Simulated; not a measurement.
# Hf3Br: from a guess to a relaxed structure, part 3 of 3

Where does this trial cell of Hf3Br go when cell and atoms are let free?

DFT PBE, scalar-relativistic, plane waves, PAW. Earlier steps stand in the parts before.

## (4) Final relaxation

The end of the coarse run is made exact in the group found at a tolerance of 0.06 Å and reduced to its primitive cell.

File input.yaml:

```yaml
crystal:
  lattice:
    - [-2.8459892104, 2.8459892104, 2.8981281746]
    - [2.8459892104, -2.8459892104, 2.8981281746]
    - [2.8459892104, 2.8459892104, -2.8981281746]
  atoms:
    - { symbol: Hf, position: [0.5, 0.0, 0.5] }
    - { symbol: Hf, position: [0.0, 0.5, 0.5] }
    - { symbol: Hf, position: [0.0, 0.0, 0.0] }
    - { symbol: Br, position: [0.5, 0.5, 0.0] }
basis:
  ecutwfc: 420
kpoints:
  mp_grid: { grid: [12, 12, 12] }
hamiltonian:
  xc: pbe
scf:
  occupations: { method: gaussian, width: 0.1 }
output:
  forces: true
  stress: true
  eigenvalues: true
relax:
  adjacent_minimum: "off"
  f_tol: 0.01
  max_steps: 80
  cell: { stress_tol: 0.05 }
```

On the command line:

```bash
$ dft run input.yaml --threads 1 --pin off --max-ram 2560MiB --backend cpu --events-out ev --progress --plain --runs-dir out
```

The log of the run:

```text
Warning: RAYON_NUM_THREADS=1 ignored (pool sized by the plan → 1); use --threads N
Engine: dft, x86_64-unknown-linux-gnu
Pseudopotentials: kind: paw
Pseudopotential: Hf, paw, valence charge 26, recommended cutoff 420 eV (normal), Hf.paw
Pseudopotential: Br, paw, valence charge 7, recommended cutoff 420 eV (normal), Br.paw
Functional definition: PBE
  parameter kappa = 0.804
  parameter beta = 0.06672455060314922
  exchange = pbe_x(kappa = kappa, mu = beta*pi^2/3)
  correlation = pbe_c(beta = beta)
Crystal: 4 atoms, lattice volume = 93.895 Å³
Basis set: ecut = 420 eV, 1865 PW (Γ), exchange–correlation on 72×72×72 points (8 copies of the dense FFT grid, shifted against one another)
Bands: 51, of which v1, the nominal top of the filled ones, is band 43 counted from 1 (42 counted from 0)
Symmetry: 16 space group operations
Space group: I4/mmm (ITA 139), of the structure as read, at distance tolerance 4.5e-5 Å
k-points: 163 of 1728
Non-local potential: Hf, projectors of the file, l = 0: 3, l = 1: 2, l = 2: 2, l = 3: 3
Non-local potential: Br, projectors of the file, l = 0: 2, l = 1: 2, l = 2: 2
PAW form: soft (Blöchl's): semilocal exchange-correlation on the pseudo side does not see the compensation charge
PAW one-centre angular grid: Hf, 590 points (default); XC on 64 Gauss nodes
PAW one-centre angular grid: Br, 110 points (default); XC on 64 Gauss nodes
Initial density: superposition of atomic densities (neutral atoms: chi_scale 0, normalization atom), corrected by the library's trained network
Initial wavefunctions: pseudopotential atomic-orbital guess
Functional: x = pbe(κ = 0.804, μ = 0.2195149727645171), c = pbe(β = 0.06672455060314922)
SCF iter   1: F=—  HF=-49944.501924 eV  |F-HF|=—  |Δ(HF+E_count)|=         —  Δρ=4.24e-3  dr2=1.91e-2  ethr=1.77e-3  ⟨swp⟩=6.0  Hψ=26364  notcnv=0
preconditioner: auto → Kerker (q_TF=auto, 2.683 Å⁻¹)  [metal: Δε(μ)=0.012 eV  Ē_g=16.591 eV  σ=0.100 eV  W_gap=0.07  n_scr=26 (ndim 8)  ℏωp=34.1 eV  f_vac=0.000  D(μ)=5.17/eV (n_scr^D=54)]
SCF iter   2: F=—  HF=-49944.498171 eV  |F-HF|=—  |Δ(HF+E_count)|=   3.75e-3  Δρ=2.44e-3  dr2=6.35e-3  ethr=2.25e-5  ⟨swp⟩=2.0  Hψ=14147  notcnv=0
SCF iter   3: F=—  HF=-49944.496238 eV  |F-HF|=—  |Δ(HF+E_count)|=   1.93e-3  Δρ=5.04e-4  dr2=3.66e-4  ethr=7.47e-6  ⟨swp⟩=2.0  Hψ=12906  notcnv=0
SCF iter   4: F=—  HF=-49944.496046 eV  |F-HF|=—  |Δ(HF+E_count)|=   1.93e-4  Δρ=2.92e-4  dr2=1.02e-4  ethr=4.31e-7  ⟨swp⟩=2.0  Hψ=14645  notcnv=0
SCF iter   5: F=—  HF=-49944.496023 eV  |F-HF|=—  |Δ(HF+E_count)|=   2.32e-5  Δρ=1.00e-4  dr2=9.68e-6  ethr=1.20e-7  ⟨swp⟩=2.0  Hψ=11303  notcnv=0
SCF iter   6: F=—  HF=-49944.496027 eV  |F-HF|=—  |Δ(HF+E_count)|=   4.35e-6  Δρ=2.69e-5  dr2=8.73e-7  ethr=1.14e-8  ⟨swp⟩=2.0  Hψ=12805  notcnv=0
SCF iter   7: F=—  HF=-49944.496027 eV  |F-HF|=—  |Δ(HF+E_count)|=   2.64e-7  Δρ=1.90e-5  dr2=2.95e-7  ethr=1.03e-9  ⟨swp⟩=2.3  Hψ=15072  notcnv=0
SCF iter   8: F=—  HF=-49944.496026 eV  |F-HF|=—  |Δ(HF+E_count)|=   2.02e-7  Δρ=6.75e-6  dr2=4.36e-8  ethr=1.18e-10  ⟨swp⟩=9.4  Hψ=38337  notcnv=0
SCF iter   9: F=-49944.496026 eV  HF=-49944.496026 eV  |F-HF|=6.24e-9  |Δ(HF+E_count)|=   1.91e-8  Δρ=1.90e-6  dr2=3.56e-9  ethr=5.12e-11  ⟨swp⟩=4.8  Hψ=28547  notcnv=0
SCF 1 converged in 9 iterations: F = -49944.496026 eV  dr2 = 3.56e-9
relax step   1: F+E_penalty+E_count = -49944.49602647 eV  Δ(F+E_penalty+E_count) = +0.000e0 eV  max|allowed force component| = 3.006e-28 eV/Å  Δτ_max = 0.0000 Å  P = +1.487 GPa  Ω = 93.895 Å³  (9 SCF iters, dr2 threshold 1.00e-7 eV, accepted)
Crystal: 4 atoms, lattice volume = 97.891 Å³
Basis set: ecut = 420 eV, 1913 PW (Γ), exchange–correlation on 72×72×72 points (8 copies of the dense FFT grid, shifted against one another)
Initial density: handed on by an earlier stage of this run
Initial wavefunctions: those handed on with the density
iter 1 solved again at ethr=6.51e-5 eV; its pass at ethr=3.10e-3 eV (dr2=5.53e-2 eV) is discarded
SCF iter   1: F=—  HF=-49944.516086 eV  |F-HF|=—  |Δ(HF+E_count)|=         —  Δρ=4.53e-3  dr2=5.55e-2  ethr=6.51e-5  ⟨swp⟩=1.0  Hψ=35959  notcnv=0
preconditioner: auto → Kerker (q_TF=auto, 2.665 Å⁻¹)  [metal: Δε(μ)=0.012 eV  Ē_g=16.530 eV  σ=0.100 eV  W_gap=0.07  n_scr=42 (ndim 8)  ℏωp=33.4 eV  f_vac=0.000  D(μ)=5.27/eV (n_scr^D=54)]
SCF iter   2: F=—  HF=-49944.506069 eV  |F-HF|=—  |Δ(HF+E_count)|=   1.00e-2  Δρ=2.65e-3  dr2=2.13e-2  ethr=6.51e-5  ⟨swp⟩=1.7  Hψ=8585  notcnv=0
SCF iter   3: F=—  HF=-49944.499984 eV  |F-HF|=—  |Δ(HF+E_count)|=   6.09e-3  Δρ=8.36e-4  dr2=1.32e-3  ethr=2.50e-5  ⟨swp⟩=2.0  Hψ=9808  notcnv=0
SCF iter   4: F=—  HF=-49944.499530 eV  |F-HF|=—  |Δ(HF+E_count)|=   4.54e-4  Δρ=6.13e-4  dr2=5.43e-4  ethr=1.55e-6  ⟨swp⟩=2.0  Hψ=15182  notcnv=0
SCF iter   5: F=—  HF=-49944.499324 eV  |F-HF|=—  |Δ(HF+E_count)|=   2.06e-4  Δρ=2.70e-4  dr2=9.45e-5  ethr=6.39e-7  ⟨swp⟩=2.0  Hψ=13080  notcnv=0
SCF iter   6: F=—  HF=-49944.499299 eV  |F-HF|=—  |Δ(HF+E_count)|=   2.51e-5  Δρ=6.75e-5  dr2=5.36e-6  ethr=1.11e-7  ⟨swp⟩=2.0  Hψ=15259  notcnv=0
SCF iter   7: F=—  HF=-49944.499296 eV  |F-HF|=—  |Δ(HF+E_count)|=   2.65e-6  Δρ=3.61e-5  dr2=1.17e-6  ethr=6.31e-9  ⟨swp⟩=2.0  Hψ=15281  notcnv=0
SCF iter   8: F=-49944.499296 eV  HF=-49944.499296 eV  |F-HF|=3.50e-8  |Δ(HF+E_count)|=   4.85e-7  Δρ=1.25e-5  dr2=1.94e-7  ethr=4.71e-10  ⟨swp⟩=6.5  Hψ=37456  notcnv=0
SCF 2 converged in 8 iterations: F = -49944.499296 eV  dr2 = 1.94e-7
relax step   2: F+E_penalty+E_count = -49944.49929569 eV  Δ(F+E_penalty+E_count) = -3.269e-3 eV  max|allowed force component| = 6.508e-29 eV/Å  Δτ_max = 0.0000 Å  P = -1.325 GPa  Ω = 97.891 Å³  energy of the carried Pulay correction = -7.242e-4 eV  (8 SCF iters, dr2 threshold 4.00e-7 eV, accepted)
Crystal: 4 atoms, lattice volume = 96.067 Å³
iter 1 solved again at ethr=1.10e-5 eV; its pass at ethr=3.10e-3 eV (dr2=9.31e-3 eV) is discarded
SCF iter   1: F=—  HF=-49944.510921 eV  |F-HF|=—  |Δ(HF+E_count)|=         —  Δρ=1.87e-3  dr2=9.29e-3  ethr=1.10e-5  ⟨swp⟩=1.1  Hψ=35258  notcnv=0
preconditioner: auto → Kerker (q_TF=auto, 2.673 Å⁻¹)  [metal: Δε(μ)=0.002 eV  Ē_g=16.557 eV  σ=0.100 eV  W_gap=0.01  n_scr=42 (ndim 8)  ℏωp=33.7 eV  f_vac=0.000  D(μ)=5.37/eV (n_scr^D=54)]
SCF iter   2: F=—  HF=-49944.509203 eV  |F-HF|=—  |Δ(HF+E_count)|=   1.72e-3  Δρ=1.12e-3  dr2=3.81e-3  ethr=1.09e-5  ⟨swp⟩=1.5  Hψ=8489  notcnv=0
SCF iter   3: F=—  HF=-49944.508006 eV  |F-HF|=—  |Δ(HF+E_count)|=   1.20e-3  Δρ=3.15e-4  dr2=1.29e-4  ethr=4.48e-6  ⟨swp⟩=2.0  Hψ=9753  notcnv=0
SCF iter   4: F=—  HF=-49944.508038 eV  |F-HF|=—  |Δ(HF+E_count)|=   3.27e-5  Δρ=2.09e-4  dr2=4.40e-5  ethr=1.52e-7  ⟨swp⟩=2.3  Hψ=15341  notcnv=0
SCF iter   5: F=—  HF=-49944.507990 eV  |F-HF|=—  |Δ(HF+E_count)|=   4.85e-5  Δρ=6.81e-5  dr2=4.59e-6  ethr=5.18e-8  ⟨swp⟩=2.0  Hψ=15045  notcnv=0
SCF iter   6: F=—  HF=-49944.507989 eV  |F-HF|=—  |Δ(HF+E_count)|=   7.70e-7  Δρ=1.84e-5  dr2=4.35e-7  ethr=5.41e-9  ⟨swp⟩=2.0  Hψ=14984  notcnv=0
SCF iter   7: F=—  HF=-49944.507989 eV  |F-HF|=—  |Δ(HF+E_count)|=   5.35e-8  Δρ=9.50e-6  dr2=1.41e-7  ethr=4.71e-10  ⟨swp⟩=6.3  Hψ=35923  notcnv=0
SCF iter   8: F=-49944.507989 eV  HF=-49944.507989 eV  |F-HF|=1.47e-8  |Δ(HF+E_count)|=   1.39e-7  Δρ=5.79e-6  dr2=3.10e-8  ethr=1.65e-10  ⟨swp⟩=4.7  Hψ=29285  notcnv=0
SCF 3 converged in 8 iterations: F = -49944.507989 eV  dr2 = 3.10e-8
relax step   3: F+E_penalty+E_count = -49944.50798899 eV  Δ(F+E_penalty+E_count) = -8.693e-3 eV  max|allowed force component| = 3.634e-28 eV/Å  Δτ_max = 0.0000 Å  P = -0.134 GPa  Ω = 96.067 Å³  energy of the carried Pulay correction = -3.988e-4 eV  (8 SCF iters, dr2 threshold 4.00e-7 eV, accepted)
Crystal: 4 atoms, lattice volume = 95.919 Å³
iter 1 solved again at ethr=1.41e-6 eV; its pass at ethr=3.10e-3 eV (dr2=1.20e-3 eV) is discarded
SCF iter   1: F=—  HF=-49944.508982 eV  |F-HF|=—  |Δ(HF+E_count)|=         —  Δρ=7.61e-4  dr2=1.31e-3  ethr=1.41e-6  ⟨swp⟩=2.1  Hψ=34716  notcnv=0
preconditioner: auto → Kerker (q_TF=auto, 2.674 Å⁻¹)  [metal: Δε(μ)=0.007 eV  Ē_g=16.557 eV  σ=0.100 eV  W_gap=0.04  n_scr=42 (ndim 8)  ℏωp=33.7 eV  f_vac=0.000  D(μ)=5.28/eV (n_scr^D=54)]
SCF iter   2: F=—  HF=-49944.508777 eV  |F-HF|=—  |Δ(HF+E_count)|=   2.06e-4  Δρ=3.51e-4  dr2=2.14e-4  ethr=1.41e-6  ⟨swp⟩=2.0  Hψ=8960  notcnv=0
SCF iter   3: F=—  HF=-49944.508736 eV  |F-HF|=—  |Δ(HF+E_count)|=   4.10e-5  Δρ=1.33e-4  dr2=3.15e-5  ethr=2.52e-7  ⟨swp⟩=2.0  Hψ=13012  notcnv=0
SCF iter   4: F=—  HF=-49944.508718 eV  |F-HF|=—  |Δ(HF+E_count)|=   1.76e-5  Δρ=7.15e-5  dr2=7.62e-6  ethr=3.70e-8  ⟨swp⟩=2.0  Hψ=13820  notcnv=0
SCF iter   5: F=—  HF=-49944.508717 eV  |F-HF|=—  |Δ(HF+E_count)|=   1.53e-6  Δρ=2.14e-5  dr2=3.67e-7  ethr=4.71e-10  ⟨swp⟩=4.0  Hψ=39344  notcnv=0
SCF iter   6: F=-49944.508717 eV  HF=-49944.508717 eV  |F-HF|=1.27e-7  |Δ(HF+E_count)|=   9.49e-8  Δρ=9.44e-6  dr2=9.06e-8  ethr=4.32e-10  ⟨swp⟩=5.2  Hψ=32445  notcnv=0
SCF 4 converged in 6 iterations: F = -49944.508717 eV  dr2 = 9.06e-8
relax step   4: F+E_penalty+E_count = -49944.50871652 eV  Δ(F+E_penalty+E_count) = -7.275e-4 eV  max|allowed force component| = 2.350e-29 eV/Å  Δτ_max = 0.0000 Å  P = -0.039 GPa  Ω = 95.919 Å³  energy of the carried Pulay correction = -3.736e-4 eV  (6 SCF iters, dr2 threshold 4.00e-7 eV, accepted)
Crystal: 4 atoms, lattice volume = 95.862 Å³
iter 1 solved again at ethr=4.32e-7 eV; its pass at ethr=3.10e-3 eV (dr2=3.67e-4 eV) is discarded
SCF iter   1: F=—  HF=-49944.508915 eV  |F-HF|=—  |Δ(HF+E_count)|=         —  Δρ=4.20e-4  dr2=4.03e-4  ethr=4.32e-7  ⟨swp⟩=2.1  Hψ=34264  notcnv=0
preconditioner: auto → Kerker (q_TF=auto, 2.674 Å⁻¹)  [metal: Δε(μ)=0.002 eV  Ē_g=16.559 eV  σ=0.100 eV  W_gap=0.01  n_scr=42 (ndim 8)  ℏωp=33.7 eV  f_vac=0.000  D(μ)=5.26/eV (n_scr^D=54)]
SCF iter   2: F=—  HF=-49944.508854 eV  |F-HF|=—  |Δ(HF+E_count)|=   6.14e-5  Δρ=1.92e-4  dr2=6.27e-5  ethr=4.32e-7  ⟨swp⟩=2.0  Hψ=8976  notcnv=0
SCF iter   3: F=—  HF=-49944.508845 eV  |F-HF|=—  |Δ(HF+E_count)|=   9.15e-6  Δρ=7.69e-5  dr2=1.02e-5  ethr=7.38e-8  ⟨swp⟩=2.0  Hψ=13179  notcnv=0
SCF iter   4: F=—  HF=-49944.508833 eV  |F-HF|=—  |Δ(HF+E_count)|=   1.22e-5  Δρ=4.02e-5  dr2=2.24e-6  ethr=1.20e-8  ⟨swp⟩=2.0  Hψ=13861  notcnv=0
SCF iter   5: F=—  HF=-49944.508832 eV  |F-HF|=—  |Δ(HF+E_count)|=   4.10e-7  Δρ=1.28e-5  dr2=1.16e-7  ethr=2.63e-9  ⟨swp⟩=2.0  Hψ=15262  notcnv=0
SCF iter   6: F=-49944.508832 eV  HF=-49944.508832 eV  |F-HF|=3.94e-8  |Δ(HF+E_count)|=   6.29e-8  Δρ=5.21e-6  dr2=2.54e-8  ethr=7.07e-11  ⟨swp⟩=5.2  Hψ=34914  notcnv=0
SCF 5 converged in 6 iterations: F = -49944.508832 eV  dr2 = 2.54e-8
relax step   5: F+E_penalty+E_count = -49944.50883226 eV  Δ(F+E_penalty+E_count) = -1.157e-4 eV  max|allowed force component| = 2.642e-28 eV/Å  Δτ_max = 0.0000 Å  P = -0.001 GPa  Ω = 95.862 Å³  energy of the carried Pulay correction = -3.640e-4 eV  (6 SCF iters, dr2 threshold 6.01e-8 eV, accepted)
Initial wavefunctions: pseudopotential atomic-orbital guess (no wavefunctions were taken with the density)
iter 1 solved again at ethr=1.80e-8 eV; its pass at ethr=3.10e-3 eV (dr2=1.53e-5 eV) is discarded
SCF iter   1: F=—  HF=-49944.509189 eV  |F-HF|=—  |Δ(HF+E_count)|=         —  Δρ=2.70e-5  dr2=1.30e-7  ethr=1.80e-8  ⟨swp⟩=5.2  Hψ=55628  notcnv=0
preconditioner: auto → Kerker (q_TF=auto, 2.674 Å⁻¹)  [metal: Δε(μ)=0.008 eV  Ē_g=16.560 eV  σ=0.100 eV  W_gap=0.05  n_scr=42 (ndim 8)  ℏωp=33.7 eV  f_vac=0.000  D(μ)=5.26/eV (n_scr^D=54)]
SCF iter   2: F=—  HF=-49944.509188 eV  |F-HF|=—  |Δ(HF+E_count)|=   1.07e-6  Δρ=1.62e-5  dr2=9.68e-8  ethr=1.53e-10  ⟨swp⟩=3.2  Hψ=18976  notcnv=0
SCF iter   3: F=—  HF=-49944.509188 eV  |F-HF|=—  |Δ(HF+E_count)|=   9.23e-9  Δρ=9.70e-6  dr2=2.55e-8  ethr=1.14e-10  ⟨swp⟩=2.0  Hψ=14622  notcnv=0
SCF iter   4: F=—  HF=-49944.509188 eV  |F-HF|=—  |Δ(HF+E_count)|=   1.40e-8  Δρ=1.25e-6  dr2=7.74e-10  ethr=3.00e-11  ⟨swp⟩=2.1  Hψ=14451  notcnv=0
SCF iter   5: F=—  HF=-49944.509188 eV  |F-HF|=—  |Δ(HF+E_count)|=  3.93e-10  Δρ=3.37e-7  dr2=1.21e-10  ethr=1.00e-12  ⟨swp⟩=2.0  Hψ=15280  notcnv=0
SCF iter   6: F=—  HF=-49944.509188 eV  |F-HF|=—  |Δ(HF+E_count)|=  2.91e-11  Δρ=2.49e-7  dr2=6.90e-11  ethr=1.00e-12  ⟨swp⟩=6.3  Hψ=39238  notcnv=0
SCF iter   7: F=-49944.509188 eV  HF=-49944.509188 eV  |F-HF|=0.00e0  |Δ(HF+E_count)|=  2.91e-11  Δρ=8.02e-8  dr2=9.56e-12  ethr=1.00e-12  ⟨swp⟩=5.3  Hψ=32156  notcnv=0
SCF 6 converged in 7 iterations: F = -49944.509188 eV  dr2 = 9.56e-12
relax step   6: F+E_penalty+E_count = -49944.50918837 eV  Δ(F+E_penalty+E_count) = -3.561e-4 eV  max|allowed force component| = 2.868e-28 eV/Å  Δτ_max = 0.0000 Å  P = -0.001 GPa  Ω = 95.862 Å³  stress off target by 7.75e-3 GPa  SCF on the basis re-selected at this cell (its energy is not comparable with the rows above)  (7 SCF iters)
basis re-selected at this cell: Δ(F+E_penalty+E_count) = -3.561e-4 eV, ΔP = -0.001 GPa vs the last step (what re-selecting the basis moved, of the pressure what is left beyond the Pulay correction that the steps carried, after the strain that the cell walked since its last selection, with what the two solves' SCF thresholds leave and, on support functions, any second-order correction that the steps lacked; it is no measure of the basis error at this ecutwfc). This SCF's stress stands 7.75e-3 GPa from its target on what of the cell is left free (relax.cell.stress_tol is 5.00e-2 GPa) and its largest allowed force component is 2.87e-28 eV/Å (relax.f_tol is 1.00e-2 eV/Å): within both
SCF converged after 7 iterations
Free energy (F): -49944.509188 eV
Harris-Foulkes:  -49944.509188 eV  (|F-HF|=0.00e0)
Internal energy: -49944.482878 eV  (E = F + TS)
E sigma→0 (E₀):  -49944.496033 eV
Entropy (-TS):   -0.026311 eV (-6.578 meV/atom)
Fermi energy:    15.960786 eV
--- Per-component energies (eV) ---
  E_band       = -166.293041
  E_kinetic    = 1410.318125
  E_local      = -18130.758817  (includes V_loc(G=0)·N_el)
  E_nonlocal   = -3663.019415
  E_hartree    = 8431.005889
  E_xc         = -1164.018035
  E_vxc        = -901.481643  (∫ρ·V_xc dr)
  E_paw        = -23029.077248  (= ΣΔE_a)
  E_vpaw       = 4256.636866  (= ΣTr[D̂ρ^β])
  E_aug_tail   = -0.000004  (compensation charges beyond the density's cutoff)
  E_ewald      = -13798.933374
  E_smearing   = -0.026311  (= −TS)
  E_closure    = -0.000000  (closes the sum)
  Σ components = -49944.509188   (vs F -49944.509188, Δ=0.00e0)
--- Forces (eV/Å), atoms counted from 1 ---
  atom   1  Hf    -0.00000000     0.00000000    -0.00000000
  atom   2  Hf     0.00000000    -0.00000000    -0.00000000
  atom   3  Hf    -0.00000000     0.00000000     0.00000000
  atom   4  Br     0.00000000    -0.00000000     0.00000000
  max |Σ_I F_I| component: 3.68e-28 eV/Å
--- Stress (GPa, compression-positive) ---
        0.001886       0.000000       0.000000
        0.000000       0.001886      -0.000000
        0.000000      -0.000000      -0.007753
  P = ⅓ Tr σ = -0.0013 GPa (-0.013 kbar)
--- Band table (eV; the first three rows and the last of 163) ---
  k-point 0: bands = ["-46.1965", "-46.0979", "-46.0974", "-15.1816", "-15.1816", "-15.1812", "-15.0605", "-15.0605", "-15.0598", "-14.2234", "-14.2225", "-14.2225", "-1.7164", "3.8118", "3.8118", "3.8123", "3.8223", "3.8226", "3.8226", "3.8434", "3.8437", "3.8437", "3.8666", "3.8666", "3.8670", "3.8721", "3.8725", "3.8957", "3.9444", "3.9444", "3.9444", "3.9791", "3.9794", "3.9794", "10.4159", "10.4159", "10.4162", "10.8313", "13.3212", "13.3216", "13.3216", "14.5255", "14.5259", "17.2522", "17.2526", "18.0145", "19.4034", "19.4036", "19.4036", "20.3822", "20.3834"]
  k-point 1: bands = ["-46.1950", "-46.0989", "-46.0979", "-15.1814", "-15.1669", "-15.1660", "-15.0624", "-15.0596", "-15.0592", "-14.2405", "-14.2394", "-14.2236", "-1.7034", "3.8123", "3.8124", "3.8127", "3.8222", "3.8231", "3.8233", "3.8434", "3.8436", "3.8437", "3.8669", "3.8673", "3.8679", "3.8719", "3.8728", "3.8954", "3.9433", "3.9441", "3.9443", "3.9777", "3.9778", "3.9788", "10.0997", "10.3450", "10.3717", "11.1534", "13.3860", "13.4384", "13.4597", "14.5494", "14.5975", "17.2642", "17.4175", "18.0559", "19.1443", "19.1447", "19.3420", "19.9893", "20.3462"]
  k-point 2: bands = ["-46.1906", "-46.1032", "-46.0980", "-15.1821", "-15.1243", "-15.1205", "-15.0668", "-15.0591", "-15.0553", "-14.2929", "-14.2888", "-14.2241", "-1.6676", "3.8136", "3.8138", "3.8142", "3.8220", "3.8247", "3.8253", "3.8434", "3.8435", "3.8436", "3.8678", "3.8691", "3.8704", "3.8714", "3.8738", "3.8945", "3.9403", "3.9430", "3.9437", "3.9730", "3.9731", "3.9781", "9.6703", "10.1624", "10.2615", "11.6263", "13.5771", "13.7619", "13.8288", "14.6192", "14.8063", "17.2438", "17.8752", "18.2061", "18.5464", "18.6603", "19.1252", "19.3417", "20.3531"]
  k-point 162: bands = ["-46.1628", "-46.1624", "-46.0665", "-15.2393", "-15.2393", "-15.2389", "-15.0073", "-15.0073", "-15.0065", "-14.2250", "-14.2240", "-14.2240", "-1.6438", "3.8114", "3.8114", "3.8119", "3.8190", "3.8193", "3.8193", "3.8354", "3.8356", "3.8356", "3.8552", "3.8861", "3.8861", "3.8865", "3.8899", "3.8904", "3.9315", "3.9317", "3.9317", "3.9862", "3.9864", "3.9864", "9.9553", "9.9553", "9.9553", "12.8282", "12.8292", "14.9122", "14.9138", "14.9138", "15.1374", "17.1747", "17.1750", "17.6956", "18.4797", "18.4807", "18.4807", "18.6581", "18.6581"]
--- Relaxed structure (5 steps of the walk, 5 accepted, 1 SCFs on fresh bases) ---
  F+E_penalty+E_count = -49944.50918837 eV   max|allowed force component| = 2.868e-28 eV/Å   (the final SCF, on the basis selected at the relaxed cell)
  cell:  # Å, volume = 95.8621 Å³
    - [-2.8829645959392636, 2.8829645959392636, 2.883423229964452]
    - [2.8829645959392636, -2.8829645959392636, 2.883423229964452]
    - [2.8829645959392636, 2.8829645959392636, -2.883423229964452]
  atoms:
    - { symbol: Hf, position: [0.49999999999999994, 5.527390723222549e-35, 0.49999999999999994] }
    - { symbol: Hf, position: [5.898325216649716e-34, 0.49999999999999994, 0.49999999999999994] }
    - { symbol: Hf, position: [-1.3438042566253669e-33, -2.642453168360605e-34, -1.0869935773618878e-33] }
    - { symbol: Br, position: [0.5, 0.5, 2.0795150499179217e-34] }
```

Wall time 3.3 min (1 thread of Intel Xeon Platinum 8488C (Sapphire Rapids), shared host); peak memory 0.8 GiB.

Step by step:

| step | energy from step 1 (eV/cell) | largest force component (eV/Å) | pressure (GPa) | volume (Å³) |
| --- | --- | --- | --- | --- |
| 1 | 0.0000 | 0.0000 | 1.49 | 93.90 |
| 2 | -0.0033 | 0.0000 | -1.33 | 97.89 |
| 3 | -0.0120 | 0.0000 | -0.13 | 96.07 |
| 4 | -0.0127 | 0.0000 | -0.04 | 95.92 |
| 5 | -0.0128 | 0.0000 | 0.00 | 95.86 |
| 6 | -0.0132 | 0.0000 | 0.00 | 95.86 |

Step 1 is the start. Step 6 repeats the geometry before it on a plane-wave basis chosen anew for that cell, so its energy need not be comparable with the rows above.

Lengths and angles in the start's conventional setting:

|  | before | after | change |
| --- | --- | --- | --- |
| a (Å) | 5.692 | 5.766 | +1.3 % |
| b (Å) | 5.692 | 5.766 | +1.3 % |
| c (Å) | 5.796 | 5.767 | -0.5 % |
| volume (Å³/atom) | 23.47 | 23.97 | +2.1 % |
| shortest distance (Å) | 2.846 | 2.883 | +1.3 % |
| space group (0.01 Å) | I4/mmm | Im-3m | changed |

Forces and stress were held to the start's 16 operations: a distortion of lower symmetry was not tested.

## (5) Summary of results

The summary covers parts 1 to 3. Changes of volume or cell count from the first structure of part 1.

```
                              quantity                                                                      value
symmetry at the end (tolerance 0.05 Å)                                                space group Im-3m (No. 229)
                     conventional cell  a = 5.766 Å, b = 5.766 Å, c = 5.766 Å, α = 90.00°, β = 90.00°, γ = 90.00°
                                volume                                                              23.97 Å³/atom
              energy over the elements                                                              +0.69 eV/atom
                       gap on the mesh                                                               none (metal)
```

**Reading.** The symmetry goes from space group I4/mmm (No. 139) to space group Im-3m (No. 229) (read at 0.05 Å; 0.001 Å gives I4/mmm (No. 139)), and the volume per atom grows by 6.1 % from the first guess. The formation energy is positive, so the separate elements lie lower. No finished test with a distortion of lower symmetry is shown, so the end may be a saddle point. Spin-orbit coupling is left out for Hf. The final runs have no spin polarisation, so no magnetic state was tried and one may lie lower.
